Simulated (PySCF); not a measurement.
**AlGeH4F (SMILES [F][GeH2][AlH2]): CAM-B3LYP/STO-3G**

What is the vertical ionisation energy of AlGeH4F at CAM-B3LYP/STO-3G? Input form: a Python script.

The calculation is run with PySCF 2.14.0.

**1. Starting point**

AlGeH4F has 7 atoms, charge 0, and is taken as a singlet. SMILES: `[F][GeH2][AlH2]`. Geometry: relaxed at PBE0-D4/def2-TZVP.

Bond lengths: F1–Ge2 1.758 Å, Ge2–Al3 2.493 Å, Ge2–H4 1.545 Å, Ge2–H5 1.546 Å, Al3–H6 1.587 Å, Al3–H7 1.583 Å. Angles: F1–Ge2–Al3 108.2°, F1–Ge2–H4 104.5°, F1–Ge2–H5 104.5°, Al3–Ge2–H4 115.6°, Al3–Ge2–H5 115.7°, Ge2–Al3–H6 118.2°, Ge2–Al3–H7 120.5°, H4–Ge2–H5 107.3°, H6–Al3–H7 121.3°.

**2. A single-point energy at CAM-B3LYP/STO-3G**

File input.py:

```python
from pyscf import gto, dft

system = gto.M(
    atom='''
F     -2.229200     0.085200     0.223500
Ge    -0.744100    -0.302600    -0.633200
Al     1.179800     0.371100     0.802700
H     -0.856100    -1.814100    -0.935500
H     -0.868400     0.445700    -1.979900
H      2.647700     0.124500     0.252800
H      0.931500     1.022100     2.223800
''',
    max_memory=1860,
    basis='sto-3g',
    verbose=3,
)

mf = dft.RKS(system)
mf.xc = 'cam-b3lyp'
mf.conv_tol = 1e-10
mf.grids.level = 4
mf.kernel()
if not mf.converged:
    mf = mf.newton().run(mf.mo_coeff, mf.mo_occ)

e_final = mf.e_tot
print('Final energy', e_final)
```

Launch:

```console
$ OMP_NUM_THREADS=1 python input.py
```

What it wrote:

```text
converged SCF energy = -2393.32406016713
Final energy -2393.3240601671287
```

Wall time 6.9 s (1 thread of Arm Neoverse V1, shared host); peak memory 0.27 GiB.

**3. The doublet cation at the same level**

File calc.py:

```python
from pyscf import gto, dft

mol = gto.M(
    atom='''
F   -2.229200   0.085200   0.223500
Ge  -0.744100  -0.302600  -0.633200
Al   1.179800   0.371100   0.802700
H   -0.856100  -1.814100  -0.935500
H   -0.868400   0.445700  -1.979900
H    2.647700   0.124500   0.252800
H    0.931500   1.022100   2.223800
''',
    verbose=3,
    max_memory=1860,
    spin=1,
    basis='sto-3g',
    charge=1,
)

calc0 = dft.UKS(mol)
calc0.xc = 'cam-b3lyp'
calc0.conv_tol = 1e-10
calc0.grids.level = 4
calc0.kernel()
if not calc0.converged:
    calc0 = calc0.newton().run(calc0.mo_coeff, calc0.mo_occ)

e_final = calc0.e_tot
print('E(%s) = %.9f' % ('CAM-B3LYP', e_final))
```

Launch:

```console
$ OMP_NUM_THREADS=1 python calc.py
```

What it wrote:

```text
WARN: HOMO -0.448267716135222 >= LUMO -0.448267716135231

WARN: HOMO -0.299772017561545 >= LUMO -0.299060077285051

converged SCF energy = -2393.07937561664  <S^2> = 0.75355316  2S+1 = 2.00355
E(CAM-B3LYP) = -2393.079375617
```

Run time: 20 s. Hardware: 1 thread of Arm Neoverse V1, shared host; peak memory 0.27 GiB.

**4. Results**

At CAM-B3LYP/STO-3G:

```
                                          quantity           value
                     singlet AlGeH4F: total energy  -2393.32406 Eh
                    singlet AlGeH4F: dipole moment          1.73 D
                      singlet AlGeH4F: HOMO energy        -4.84 eV
                      singlet AlGeH4F: LUMO energy         4.61 eV
                    singlet AlGeH4F: HOMO–LUMO gap         9.45 eV
                      doublet cation: total energy  -2393.07938 Eh
doublet cation: HOMO energy (highest over α and β)       -13.36 eV
 doublet cation: LUMO energy (lowest over α and β)        -8.37 eV
                              doublet cation: ⟨S²⟩           0.754
vertical ionisation energy (to the doublet cation)        6.658 eV
```

The vertical ionisation energy comes to 6.66 eV (642 kJ/mol). The negative HOMO energy of the first species, 4.84 eV, lies 1.81 eV below that difference. In a minimal basis such a difference can be off by several eV, whatever the method. Mulliken charges (singlet AlGeH4F) run from -0.23 on F1 to +0.70 on Al3.
